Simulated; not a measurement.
# Ge (ordered beta-tin type): the structure under pressure, part 2 of 4

The task, for Ge (ordered beta-tin type): follow the structure under pressure.

DFT PBE, scalar-relativistic, plane waves, PAW.

### Step 3. Cell and atoms relaxed at 8 GPa

It takes the final geometry of step 2.

Contents of input.yaml:

```yaml
crystal:
  lattice:
    - [-2.5518594069, 2.5518594069, 1.4059502134]
    - [2.5518594069, -2.5518594069, 1.4059502134]
    - [2.5518594069, 2.5518594069, -1.4059502134]
  atoms:
    - { symbol: Ge, position: [0.0, 0.0, 0.0] }
    - { symbol: Ge, position: [0.75, 0.25, 0.5] }
scf:
  occupations: { method: gaussian, width: 0.1 }
output:
  forces: true
  stress: true
  eigenvalues: true
hamiltonian:
  xc: pbe
basis:
  ecutwfc: 500
kpoints:
  mp_grid: { grid: [18, 18, 18] }
relax:
  f_tol: 0.003
  max_steps: 60
  cell: { stress_tol: 0.02, p_target: 8 }
```

Run with:

```sh
dft run input.yaml --threads 1 --pin off --max-ram 4096MiB --backend cpu --events-out ev --progress --plain --runs-dir out
```

Output:

```text
Warning: RAYON_NUM_THREADS=1 ignored (pool sized by the plan → 1); use --threads N
Engine: dft, x86_64-unknown-linux-gnu
Pseudopotentials: kind: paw
Pseudopotential: Ge, paw, valence charge 14, recommended cutoff 420 eV (normal), Ge.paw
Functional definition: PBE
  parameter kappa = 0.804
  parameter beta = 0.06672455060314922
  exchange = pbe_x(kappa = kappa, mu = beta*pi^2/3)
  correlation = pbe_c(beta = beta)
Crystal: 2 atoms, lattice volume = 36.622 Å³
Basis set: ecut = 500 eV, 893 PW (Γ), exchange–correlation on 60×60×60 points (8 copies of the dense FFT grid, shifted against one another)
Bands: 18, of which v1, the nominal top of the filled ones, is band 14 counted from 1 (13 counted from 0)
Symmetry: 16 space group operations
Space group: I41/amd (ITA 141), of the structure as read, at distance tolerance 3.3e-5 Å
k-points: 480 of 5832
Non-local potential: Ge, projectors of the file, l = 0: 2, l = 1: 2, l = 2: 3, l = 3: 1
PAW form: soft (Blöchl's): semilocal exchange-correlation on the pseudo side does not see the compensation charge
PAW one-centre angular grid: Ge, 590 points (default); XC on 64 Gauss nodes
Initial density: superposition of atomic densities (neutral atoms: chi_scale 0, normalization atom), corrected by the library's trained network
Initial wavefunctions: pseudopotential atomic-orbital guess
Functional: x = pbe(κ = 0.804, μ = 0.2195149727645171), c = pbe(β = 0.06672455060314922)
SCF iter   1: F=—  HF=-8589.488424 eV  |F-HF|=—  |Δ(HF+E_count)|=         —  Δρ=1.35e-3  dr2=3.95e-4  ethr=1.77e-3  ⟨swp⟩=5.2  Hψ=35725  notcnv=0
preconditioner: auto → Kerker (q_TF=auto, 2.609 Å⁻¹)  [metal: Δε(μ)=0.025 eV  Ē_g=23.582 eV  σ=0.100 eV  W_gap=0.14  n_scr=16 (ndim 8)  ℏωp=32.5 eV  f_vac=0.000  D(μ)=0.74/eV (n_scr^D=4)]
SCF iter   2: F=—  HF=-8589.488015 eV  |F-HF|=—  |Δ(HF+E_count)|=   4.10e-4  Δρ=8.21e-4  dr2=1.47e-4  ethr=1.41e-6  ⟨swp⟩=2.0  Hψ=14212  notcnv=0
SCF iter   3: F=—  HF=-8589.488101 eV  |F-HF|=—  |Δ(HF+E_count)|=   8.62e-5  Δρ=1.55e-4  dr2=6.63e-6  ethr=5.26e-7  ⟨swp⟩=2.0  Hψ=10528  notcnv=0
SCF iter   4: F=—  HF=-8589.488110 eV  |F-HF|=—  |Δ(HF+E_count)|=   9.49e-6  Δρ=8.05e-5  dr2=1.43e-6  ethr=2.37e-8  ⟨swp⟩=2.0  Hψ=15290  notcnv=0
SCF iter   5: F=—  HF=-8589.488108 eV  |F-HF|=—  |Δ(HF+E_count)|=   2.69e-6  Δρ=3.50e-5  dr2=2.87e-7  ethr=5.10e-9  ⟨swp⟩=2.0  Hψ=15293  notcnv=0
SCF iter   6: F=-8589.488108 eV  HF=-8589.488108 eV  |F-HF|=3.65e-9  |Δ(HF+E_count)|=   1.21e-7  Δρ=4.96e-6  dr2=8.65e-9  ethr=3.57e-10  ⟨swp⟩=5.2  Hψ=33297  notcnv=0
SCF 1 converged in 6 iterations: F = -8589.488108 eV  dr2 = 8.65e-9
relax step   1: F+E_penalty+E_count = -8589.48810787 eV  Δ(F+E_penalty+E_count) = +0.000e0 eV  max|allowed force component| = 1.388e-17 eV/Å  Δτ_max = 0.0000 Å  P = +4.010 GPa  Ω = 36.622 Å³  (6 SCF iters, dr2 threshold 1.00e-7 eV, accepted)
Crystal: 2 atoms, lattice volume = 34.369 Å³
Basis set: ecut = 500 eV, 861 PW (Γ), exchange–correlation on 60×60×60 points (8 copies of the dense FFT grid, shifted against one another)
Initial density: handed on by an earlier stage of this run
Initial wavefunctions: those handed on with the density
iter 1 solved again at ethr=2.68e-6 eV; its pass at ethr=3.10e-3 eV (dr2=7.50e-4 eV) is discarded
SCF iter   1: F=—  HF=-8589.389741 eV  |F-HF|=—  |Δ(HF+E_count)|=         —  Δρ=2.05e-3  dr2=7.61e-4  ethr=2.68e-6  ⟨swp⟩=1.0  Hψ=46690  notcnv=0
preconditioner: auto → Kerker (q_TF=auto, 2.637 Å⁻¹)  [metal: Δε(μ)=0.003 eV  Ē_g=23.903 eV  σ=0.100 eV  W_gap=0.02  n_scr=16 (ndim 8)  ℏωp=33.5 eV  f_vac=0.000  D(μ)=0.68/eV (n_scr^D=4)]
SCF iter   2: F=—  HF=-8589.389995 eV  |F-HF|=—  |Δ(HF+E_count)|=   2.54e-4  Δρ=1.34e-3  dr2=3.43e-4  ethr=2.68e-6  ⟨swp⟩=1.0  Hψ=8640  notcnv=0
SCF iter   3: F=—  HF=-8589.390148 eV  |F-HF|=—  |Δ(HF+E_count)|=   1.54e-4  Δρ=1.61e-4  dr2=7.81e-6  ethr=1.23e-6  ⟨swp⟩=1.6  Hψ=9921  notcnv=0
SCF iter   4: F=—  HF=-8589.390160 eV  |F-HF|=—  |Δ(HF+E_count)|=   1.16e-5  Δρ=6.51e-5  dr2=1.89e-6  ethr=2.79e-8  ⟨swp⟩=2.0  Hψ=13441  notcnv=0
SCF iter   5: F=-8589.390159 eV  HF=-8589.390159 eV  |F-HF|=1.21e-8  |Δ(HF+E_count)|=   7.75e-7  Δρ=1.66e-5  dr2=9.25e-8  ethr=7.14e-10  ⟨swp⟩=3.0  Hψ=34327  notcnv=0
SCF 2 converged in 5 iterations: F = -8589.390159 eV  dr2 = 9.25e-8
relax step   2: F+E_penalty+E_count = -8589.39015933 eV  Δ(F+E_penalty+E_count) = +9.795e-2 eV  max|allowed force component| = 2.255e-17 eV/Å  Δτ_max = 0.0000 Å  P = +10.274 GPa  Ω = 34.369 Å³  energy of the carried Pulay correction = +3.219e-4 eV  (5 SCF iters, dr2 threshold 2.00e-7 eV, accepted)
Crystal: 2 atoms, lattice volume = 35.163 Å³
Basis set: ecut = 500 eV, 877 PW (Γ), exchange–correlation on 60×60×60 points (8 copies of the dense FFT grid, shifted against one another)
iter 1 solved again at ethr=3.72e-7 eV; its pass at ethr=3.10e-3 eV (dr2=1.04e-4 eV) is discarded
SCF iter   1: F=—  HF=-8589.434948 eV  |F-HF|=—  |Δ(HF+E_count)|=         —  Δρ=7.46e-4  dr2=1.08e-4  ethr=3.72e-7  ⟨swp⟩=1.9  Hψ=48453  notcnv=0
preconditioner: auto → Kerker (q_TF=auto, 2.627 Å⁻¹)  [metal: Δε(μ)=0.009 eV  Ē_g=23.803 eV  σ=0.100 eV  W_gap=0.05  n_scr=16 (ndim 8)  ℏωp=33.1 eV  f_vac=0.000  D(μ)=0.69/eV (n_scr^D=4)]
SCF iter   2: F=—  HF=-8589.434993 eV  |F-HF|=—  |Δ(HF+E_count)|=   4.52e-5  Δρ=4.89e-4  dr2=4.91e-5  ethr=3.72e-7  ⟨swp⟩=1.0  Hψ=8640  notcnv=0
SCF iter   3: F=—  HF=-8589.435013 eV  |F-HF|=—  |Δ(HF+E_count)|=   2.04e-5  Δρ=5.38e-5  dr2=9.50e-7  ethr=1.75e-7  ⟨swp⟩=2.0  Hψ=10308  notcnv=0
SCF iter   4: F=—  HF=-8589.435014 eV  |F-HF|=—  |Δ(HF+E_count)|=   3.93e-7  Δρ=2.13e-5  dr2=1.87e-7  ethr=7.14e-10  ⟨swp⟩=5.0  Hψ=38369  notcnv=0
SCF iter   5: F=-8589.435013 eV  HF=-8589.435013 eV  |F-HF|=3.48e-9  |Δ(HF+E_count)|=   1.71e-7  Δρ=6.34e-6  dr2=1.40e-8  ethr=6.69e-10  ⟨swp⟩=4.3  Hψ=28568  notcnv=0
SCF 3 converged in 5 iterations: F = -8589.435013 eV  dr2 = 1.40e-8
relax step   3: F+E_penalty+E_count = -8589.43501341 eV  Δ(F+E_penalty+E_count) = -4.485e-2 eV  max|allowed force component| = 3.469e-18 eV/Å  Δτ_max = 0.0000 Å  P = +7.826 GPa  Ω = 35.163 Å³  energy of the carried Pulay correction = +2.061e-4 eV  (5 SCF iters, dr2 threshold 2.00e-7 eV, accepted)
Crystal: 2 atoms, lattice volume = 35.111 Å³
iter 1 solved again at ethr=3.13e-9 eV; its pass at ethr=3.10e-3 eV (dr2=8.78e-7 eV) is discarded
SCF iter   1: F=—  HF=-8589.432438 eV  |F-HF|=—  |Δ(HF+E_count)|=         —  Δρ=6.78e-5  dr2=1.09e-6  ethr=3.13e-9  ⟨swp⟩=2.0  Hψ=45393  notcnv=0
preconditioner: auto → Kerker (q_TF=auto, 2.627 Å⁻¹)  [metal: Δε(μ)=0.007 eV  Ē_g=23.805 eV  σ=0.100 eV  W_gap=0.04  n_scr=16 (ndim 8)  ℏωp=33.2 eV  f_vac=0.000  D(μ)=0.69/eV (n_scr^D=4)]
SCF iter   2: F=—  HF=-8589.432449 eV  |F-HF|=—  |Δ(HF+E_count)|=   1.16e-5  Δρ=4.41e-5  dr2=4.70e-7  ethr=3.13e-9  ⟨swp⟩=1.0  Hψ=8640  notcnv=0
SCF iter   3: F=-8589.432450 eV  HF=-8589.432450 eV  |F-HF|=1.81e-9  |Δ(HF+E_count)|=   1.36e-8  Δρ=4.19e-6  dr2=4.21e-9  ethr=4.67e-10  ⟨swp⟩=2.4  Hψ=27997  notcnv=0
SCF 4 converged in 3 iterations: F = -8589.432450 eV  dr2 = 4.21e-9
relax step   4: F+E_penalty+E_count = -8589.43244951 eV  Δ(F+E_penalty+E_count) = +2.564e-3 eV  max|allowed force component| = 6.939e-18 eV/Å  Δτ_max = 0.0000 Å  P = +7.981 GPa  Ω = 35.111 Å³  energy of the carried Pulay correction = +2.136e-4 eV  (3 SCF iters, dr2 threshold 1.31e-7 eV, accepted)
Crystal: 2 atoms, lattice volume = 35.105 Å³
Basis set: ecut = 500 eV, 869 PW (Γ), exchange–correlation on 60×60×60 points (8 copies of the dense FFT grid, shifted against one another)
iter 1 solved again at ethr=2.36e-9 eV; its pass at ethr=3.10e-3 eV (dr2=6.60e-7 eV) is discarded
SCF iter   1: F=—  HF=-8589.432162 eV  |F-HF|=—  |Δ(HF+E_count)|=         —  Δρ=4.97e-5  dr2=9.55e-7  ethr=2.36e-9  ⟨swp⟩=2.0  Hψ=45395  notcnv=0
preconditioner: auto → Kerker (q_TF=auto, 2.627 Å⁻¹)  [metal: Δε(μ)=0.015 eV  Ē_g=23.806 eV  σ=0.100 eV  W_gap=0.08  n_scr=16 (ndim 8)  ℏωp=33.2 eV  f_vac=0.000  D(μ)=0.69/eV (n_scr^D=4)]
SCF iter   2: F=—  HF=-8589.432174 eV  |F-HF|=—  |Δ(HF+E_count)|=   1.14e-5  Δρ=3.27e-5  dr2=4.23e-7  ethr=2.36e-9  ⟨swp⟩=1.0  Hψ=8640  notcnv=0
SCF iter   3: F=—  HF=-8589.432174 eV  |F-HF|=—  |Δ(HF+E_count)|=   1.24e-7  Δρ=4.85e-6  dr2=5.33e-9  ethr=2.47e-11  ⟨swp⟩=3.0  Hψ=34665  notcnv=0
SCF iter   4: F=-8589.432174 eV  HF=-8589.432174 eV  |F-HF|=6.18e-10  |Δ(HF+E_count)|=   6.70e-9  Δρ=2.05e-6  dr2=9.88e-10  ethr=1.90e-11  ⟨swp⟩=4.0  Hψ=25941  notcnv=0
SCF 5 converged in 4 iterations: F = -8589.432174 eV  dr2 = 9.88e-10
relax step   5: F+E_penalty+E_count = -8589.43217362 eV  Δ(F+E_penalty+E_count) = +2.759e-4 eV  max|allowed force component| = 6.939e-18 eV/Å  Δτ_max = 0.0000 Å  P = +8.001 GPa  Ω = 35.105 Å³  energy of the carried Pulay correction = +2.144e-4 eV  (4 SCF iters, dr2 threshold 6.90e-9 eV, accepted)
Initial wavefunctions: pseudopotential atomic-orbital guess (no wavefunctions were taken with the density)
iter 1 solved again at ethr=7.36e-9 eV; its pass at ethr=3.10e-3 eV (dr2=2.06e-6 eV) is discarded
SCF iter   1: F=—  HF=-8589.431979 eV  |F-HF|=—  |Δ(HF+E_count)|=         —  Δρ=2.45e-5  dr2=3.29e-8  ethr=7.36e-9  ⟨swp⟩=3.0  Hψ=57972  notcnv=0
preconditioner: auto → Kerker (q_TF=auto, 2.627 Å⁻¹)  [metal: Δε(μ)=0.015 eV  Ē_g=23.806 eV  σ=0.100 eV  W_gap=0.09  n_scr=16 (ndim 8)  ℏωp=33.2 eV  f_vac=0.000  D(μ)=0.69/eV (n_scr^D=4)]
SCF iter   2: F=—  HF=-8589.431991 eV  |F-HF|=—  |Δ(HF+E_count)|=   1.17e-5  Δρ=1.91e-5  dr2=4.20e-8  ethr=1.18e-10  ⟨swp⟩=2.0  Hψ=15370  notcnv=0
SCF iter   3: F=—  HF=-8589.431991 eV  |F-HF|=—  |Δ(HF+E_count)|=   4.24e-8  Δρ=6.73e-6  dr2=6.30e-9  ethr=1.18e-10  ⟨swp⟩=3.0  Hψ=15458  notcnv=0
SCF iter   4: F=—  HF=-8589.431991 eV  |F-HF|=—  |Δ(HF+E_count)|=  7.64e-11  Δρ=1.05e-6  dr2=2.41e-10  ethr=2.25e-11  ⟨swp⟩=3.0  Hψ=15409  notcnv=0
SCF iter   5: F=—  HF=-8589.431991 eV  |F-HF|=—  |Δ(HF+E_count)|=  2.73e-10  Δρ=1.44e-7  dr2=6.66e-12  ethr=1.00e-12  ⟨swp⟩=2.0  Hψ=15368  notcnv=0
SCF iter   6: F=-8589.431991 eV  HF=-8589.431991 eV  |F-HF|=0.00e0  |Δ(HF+E_count)|=  1.82e-12  Δρ=2.92e-8  dr2=3.33e-13  ethr=1.00e-12  ⟨swp⟩=4.5  Hψ=31163  notcnv=0
SCF 6 converged in 6 iterations: F = -8589.431991 eV  dr2 = 3.33e-13
relax step   6: F+E_penalty+E_count = -8589.43199081 eV  Δ(F+E_penalty+E_count) = +1.828e-4 eV  max|allowed force component| = 6.939e-18 eV/Å  Δτ_max = 0.0000 Å  P = +7.994 GPa  Ω = 35.105 Å³  stress off target by 8.08e-3 GPa  SCF on the basis re-selected at this cell (its energy is not comparable with the rows above)  (6 SCF iters)
basis re-selected at this cell: Δ(F+E_penalty+E_count) = +1.828e-4 eV, ΔP = -0.007 GPa vs the last step (what re-selecting the basis moved, of the pressure what is left beyond the Pulay correction that the steps carried, after the strain that the cell walked since its last selection, with what the two solves' SCF thresholds leave and, on support functions, any second-order correction that the steps lacked; it is no measure of the basis error at this ecutwfc). This SCF's stress stands 8.08e-3 GPa from its target on what of the cell is left free (relax.cell.stress_tol is 2.00e-2 GPa) and its largest allowed force component is 6.94e-18 eV/Å (relax.f_tol is 3.00e-3 eV/Å): within both
SCF converged after 6 iterations
Free energy (F): -8589.431991 eV
Harris-Foulkes:  -8589.431991 eV  (|F-HF|=0.00e0)
Internal energy: -8589.428558 eV  (E = F + TS)
E sigma→0 (E₀):  -8589.430275 eV
Entropy (-TS):   -0.003433 eV (-1.716 meV/atom)
Fermi energy:    12.059771 eV
--- Per-component energies (eV) ---
  E_band       = -200.147148
  E_kinetic    = 223.704718
  E_local      = -4201.613315  (includes V_loc(G=0)·N_el)
  E_nonlocal   = 834.244457
  E_hartree    = 1846.957542
  E_xc         = -152.349302
  E_vxc        = -130.772589  (∫ρ·V_xc dr)
  E_paw        = -4036.377028  (= ΣΔE_a)
  E_vpaw       = -619.625549  (= ΣTr[D̂ρ^β])
  E_aug_tail   = 0.000030  (compensation charges beyond the density's cutoff)
  E_ewald      = -3103.995661
  E_smearing   = -0.003433  (= −TS)
  E_closure    = 0.000000  (closes the sum)
  Σ components = -8589.431991   (vs F -8589.431991, Δ=0.00e0)
--- Forces (eV/Å), atoms counted from 1 ---
  atom   1  Ge     0.00000000    -0.00000000     0.00000000
  atom   2  Ge     0.00000000    -0.00000000     0.00000000
  max |Σ_I F_I| component: 4.16e-17 eV/Å
--- Stress (GPa, compression-positive) ---
        7.991919      -0.000000       0.000000
       -0.000000       7.991919      -0.000000
        0.000000      -0.000000       7.997255
  P = ⅓ Tr σ = 7.9937 GPa (79.937 kbar)
--- Band table (eV; the first three rows and the last of 480) ---
  k-point 0: bands = ["-12.7731", "-12.7104", "-12.6880", "-12.6745", "-12.5609", "-12.5609", "-12.5529", "-12.5529", "-12.4762", "-12.3988", "-1.7379", "8.3307", "9.6052", "9.6052", "15.2547", "20.1386", "20.1386", "20.3961"]
  k-point 1: bands = ["-12.7712", "-12.7109", "-12.6862", "-12.6758", "-12.5618", "-12.5597", "-12.5523", "-12.5521", "-12.4774", "-12.4009", "-1.7019", "7.8445", "9.6448", "10.0005", "15.4467", "19.5411", "19.9345", "20.5838"]
  k-point 2: bands = ["-12.7656", "-12.7123", "-12.6810", "-12.6792", "-12.5644", "-12.5565", "-12.5505", "-12.5499", "-12.4809", "-12.4069", "-1.5940", "6.9773", "9.7632", "10.6083", "16.0089", "18.6685", "19.4021", "20.4691"]
  k-point 479: bands = ["-12.7194", "-12.7194", "-12.5795", "-12.5795", "-12.5616", "-12.5616", "-12.5580", "-12.5580", "-12.5488", "-12.5488", "3.0653", "3.0653", "5.7837", "5.7837", "18.1499", "18.1499", "23.9094", "23.9094"]
--- Relaxed structure (5 steps of the walk, 5 accepted, 1 SCFs on fresh bases) ---
  F+E_penalty+E_count = -8589.43199081 eV   max|allowed force component| = 6.939e-18 eV/Å   (the final SCF, on the basis selected at the relaxed cell)
  cell:  # Å, volume = 35.1052 Å³
    - [-2.518047979062197, 2.518047979062197, 1.3841515704006455]
    - [2.518047979062197, -2.518047979062197, 1.3841515704006455]
    - [2.518047979062197, 2.518047979062197, -1.3841515704006455]
  atoms:
    - { symbol: Ge, position: [-5.306599135068813e-36, -4.7169770089500557e-36, -1.0023576144018869e-35] }
    - { symbol: Ge, position: [0.7499999999999999, 0.25000000000000006, 0.49999999999999994] }
```

Wall time 39 s (1 thread of AMD EPYC 9R45 (Zen 5), shared host); peak memory 0.77 GiB.

The steps of the relaxation:

```
step  E - E(step 1) (eV/cell)  largest force component (eV/Å)  pressure (GPa)  volume (Å³)
   1                   0.0000                          0.0000            4.01        36.62
   2                   0.0979                          0.0000           10.27        34.37
   3                   0.0531                          0.0000            7.83        35.16
   4                   0.0557                          0.0000            7.98        35.11
   5                   0.0559                          0.0000            8.00        35.11
   6                   0.0561                          0.0000            7.99        35.11
```

Step 1 is the start. Step 6 repeats the geometry before it on a plane-wave basis chosen anew for that cell, so its energy need not be comparable with the rows above.

Lengths and angles in the start's conventional setting:

«Before» is this run's own start.

|  | before | after | change |
| --- | --- | --- | --- |
| a (Å) | 5.104 | 5.036 | -1.3 % |
| b (Å) | 5.104 | 5.036 | -1.3 % |
| c (Å) | 2.812 | 2.768 | -1.6 % |
| volume (Å³/atom) | 18.31 | 17.55 | -4.1 % |
| shortest distance (Å) | 2.647 | 2.611 | -1.3 % |
| space group (0.01 Å) | I4_1/amd | I4_1/amd | same |

The run keeps the 16 symmetry operations of the start, so it could not have lowered the symmetry.

(Continued in part 3 of 4.)
